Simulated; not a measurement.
**The first electron to leave Rf²⁰⁺**

Rf²⁰⁺ stands in [Hg] 5f(5/2: 4, 7/2: 0). From which sub-shell is an electron easiest to take? Each removal is a run of its own. The parent's configuration is the lowest that an earlier search found at this level.

Method: Dirac Kohn-Sham, PBE, spin-unpolarised, spherical densities, finite nucleus. Code: a radial shooting solver on a logarithmic mesh, Libxc functionals.

3 further runs of the same task are left out: 3 set aside as unsound or not needed.

## Step 1: Starting point

```
element            : rutherfordium (Z = 104)
charge             : +20
electrons          : 84
configuration      : [Hg] 5f(5/2: 4, 7/2: 0)
nuclear rms radius : 5.9532 fm
```

In the logs a row gives level, spin channel, occupation and eigenvalue; Etot, Ekin, Encl (electron-nucleus), Eh (Hartree) and Exc are energies, all in hartree; err is the last residual, it the number of iterations.

A shell typed twice in an input gives the lower j, then the higher j.

## Step 2: The parent, Rf²⁰⁺

The parent was computed earlier with the same settings: E = -38577.956531 hartree. Its outer levels (eV):

| level | occupation | energy (eV) |
| --- | --- | --- |
| 5s1/2 | 2 | -962.02 |
| 5p1/2 | 2 | -873.84 |
| 5p3/2 | 4 | -740.32 |
| 5d3/2 | 4 | -608.41 |
| 5d5/2 | 6 | -587.30 |
| 6s1/2 | 2 | -453.29 |
| 5f5/2 | 4 | -429.51 |
| 5f7/2 | 0 | -424.65 |

## Step 3: Remove 5f5/2: [Hg] 5f(5/2: 3, 7/2: 0)

Settings of this run:

```text
Z 104
configuration [Hg] 5f3 5f0
relativity Dirac
functional pbe,pbe
spin unpolarised
j_filling energy
nucleus finite rms 5.9532 fm
c 137.035999084
```

The log of the run:

```text
1s1/2   1   2.0000       -5792.38946549
2s1/2   1   2.0000       -1151.13866727
2p1/2   1   2.0000       -1117.70328711
2p3/2   1   4.0000        -853.43924491
3s1/2   1   2.0000        -315.13678806
3p1/2   1   2.0000        -299.27924497
3p3/2   1   4.0000        -236.45277925
3d3/2   1   4.0000        -211.58915173
3d5/2   1   6.0000        -199.92078653
4s1/2   1   2.0000         -98.94899500
4p1/2   1   2.0000         -91.42849979
4p3/2   1   4.0000         -73.99158544
4d3/2   1   4.0000         -62.18994970
4d5/2   1   6.0000         -59.16408400
4f5/2   1   6.0000         -43.66234672
4f7/2   1   8.0000         -42.79700668
5s1/2   1   2.0000         -36.59182114
5p1/2   1   2.0000         -33.34528113
5p3/2   1   4.0000         -28.39830908
5d3/2   1   4.0000         -23.53023585
5d5/2   1   6.0000         -22.74181697
5f5/2   1   3.0000         -16.89840567
5f7/2   1   0.0000         -16.71383374
6s1/2   1   2.0000         -17.61991775
Etot -38561.61701866183
Ekin 51208.45903227743
Encl -101715.68100313464
Eh 12530.499793428244
Exc -584.8948412328659
err 6.809240387445751e-10
it 15
```

E − E(parent) = 444.62 eV.

## Step 4: Remove 6s1/2: [Xe] 4f14 5d10 5f(5/2: 4, 7/2: 0) 6s1

Input: that of step 3 with these lines changed.

```diff
@@ -1,3 +1,3 @@
 Z 104
-configuration [Hg] 5f3 5f0
+configuration [Xe] 4f14 5d10 5f4 5f0 6s1
 relativity Dirac
```

The log of the run:

```text
1s1/2   1   2.0000       -5792.21264889
2s1/2   1   2.0000       -1150.90142254
2p1/2   1   2.0000       -1117.47770652
2p3/2   1   4.0000        -853.19809418
3s1/2   1   2.0000        -314.85679353
3p1/2   1   2.0000        -299.00149080
3p3/2   1   4.0000        -236.17309464
3d3/2   1   4.0000        -211.30946203
3d5/2   1   6.0000        -199.63976613
4s1/2   1   2.0000         -98.69250623
4p1/2   1   2.0000         -91.17166931
4p3/2   1   4.0000         -73.74098859
4d3/2   1   4.0000         -61.93782773
4d5/2   1   6.0000         -58.91345880
4f5/2   1   6.0000         -43.40403906
4f7/2   1   8.0000         -42.53968408
5s1/2   1   2.0000         -36.37966754
5p1/2   1   2.0000         -33.13650228
5p3/2   1   4.0000         -28.21121319
5d3/2   1   4.0000         -23.35250426
5d5/2   1   6.0000         -22.57012148
5f5/2   1   4.0000         -16.74380614
5f7/2   1   0.0000         -16.56181261
6s1/2   1   1.0000         -17.52165631
Etot -38560.8672836308
Ekin 51200.44784906688
Encl -101726.03725224012
Eh 12550.110624598085
Exc -585.3885050556486
err 7.022736390189036e-10
it 15
```

E − E(parent) = 465.02 eV.

## Step 5: Remove 5d5/2: [Xe] 4f14 5d(3/2: 4, 5/2: 5) 5f(5/2: 4, 7/2: 0) 6s2

Input: that of step 4 with these lines changed.

```diff
@@ -1,3 +1,3 @@
 Z 104
-configuration [Xe] 4f14 5d10 5f4 5f0 6s1
+configuration [Xe] 4f14 5d4 5d5 5f4 5f0 6s2
 relativity Dirac
```

The log of the run:

```text
1s1/2   1   2.0000       -5792.57467442
2s1/2   1   2.0000       -1151.30660261
2p1/2   1   2.0000       -1117.87956501
2p3/2   1   4.0000        -853.60513062
3s1/2   1   2.0000        -315.23572158
3p1/2   1   2.0000        -299.38289623
3p3/2   1   4.0000        -236.54868192
3d3/2   1   4.0000        -211.69425310
3d5/2   1   6.0000        -200.02230677
4s1/2   1   2.0000         -99.03968349
4p1/2   1   2.0000         -91.51974080
4p3/2   1   4.0000         -74.08124924
4d3/2   1   4.0000         -62.28045700
4d5/2   1   6.0000         -59.25378769
4f5/2   1   6.0000         -43.74669185
4f7/2   1   8.0000         -42.88121235
5s1/2   1   2.0000         -36.65859328
5p1/2   1   2.0000         -33.41085496
5p3/2   1   4.0000         -28.45491214
5d3/2   1   4.0000         -23.58355155
5d5/2   1   5.0000         -22.79286197
5f5/2   1   4.0000         -16.94224110
5f7/2   1   0.0000         -16.75677930
6s1/2   1   2.0000         -17.64686710
Etot -38555.76999395945
Ekin 51202.79709320342
Encl -101696.80946297696
Eh 12522.888719344213
Exc -584.6463435301273
err 7.187609706255282e-10
it 15
```

E − E(parent) = 603.73 eV.

## Step 6: Remove 5d3/2: [Xe] 4f14 5d(3/2: 3, 5/2: 6) 5f(5/2: 4, 7/2: 0) 6s2

Input: that of step 5 with these lines changed.

```diff
@@ -1,3 +1,3 @@
 Z 104
-configuration [Xe] 4f14 5d4 5d5 5f4 5f0 6s2
+configuration [Xe] 4f14 5d3 5d6 5f4 5f0 6s2
 relativity Dirac
```

The log of the run:

```text
1s1/2   1   2.0000       -5792.62937577
2s1/2   1   2.0000       -1151.35278656
2p1/2   1   2.0000       -1117.92875077
2p3/2   1   4.0000        -853.65100900
3s1/2   1   2.0000        -315.27170409
3p1/2   1   2.0000        -299.41942801
3p3/2   1   4.0000        -236.58418903
3d3/2   1   4.0000        -211.73016729
3d5/2   1   6.0000        -200.05774498
4s1/2   1   2.0000         -99.07110684
4p1/2   1   2.0000         -91.55129358
4p3/2   1   4.0000         -74.11188850
4d3/2   1   4.0000         -62.31111798
4d5/2   1   6.0000         -59.28410297
4f5/2   1   6.0000         -43.77699781
4f7/2   1   8.0000         -42.91137637
5s1/2   1   2.0000         -36.67960541
5p1/2   1   2.0000         -33.43138215
5p3/2   1   4.0000         -28.47197160
5d3/2   1   3.0000         -23.59931239
5d5/2   1   6.0000         -22.80777354
5f5/2   1   4.0000         -16.95489824
5f7/2   1   0.0000         -16.76911063
6s1/2   1   2.0000         -17.65345156
Etot -38554.97887968458
Ekin 51200.37596846429
Encl -101691.17655032684
Eh 12520.413441837802
Exc -584.5917396598279
err 7.224844636232751e-10
it 15
```

E − E(parent) = 625.25 eV.

## Step 7: Summary of results

| case | final configuration | Δ-SCF (eV) | −ε of the level emptied (eV) |
| --- | --- | --- | --- |
| remove 5f5/2 | [Hg] 5f(5/2: 3, 7/2: 0) | 444.62 | 429.51 |
| remove 6s1/2 | [Xe] 4f14 5d10 5f(5/2: 4, 7/2: 0) 6s1 | 465.02 | 453.29 |
| remove 5d5/2 | [Xe] 4f14 5d(3/2: 4, 5/2: 5) 5f(5/2: 4, 7/2: 0) 6s2 | 603.73 | 587.30 |
| remove 5d3/2 | [Xe] 4f14 5d(3/2: 3, 5/2: 6) 5f(5/2: 4, 7/2: 0) 6s2 | 625.25 | 608.41 |

What this shows: Removal from 5f5/2 costs least (444.62 eV), ahead of 6s1/2 (465.02 eV). 5f5/2 is also the highest occupied level of the parent.

Time and hardware: 5 timed runs behind this took 0.24 s of wall time each, on one thread (processor not recorded).
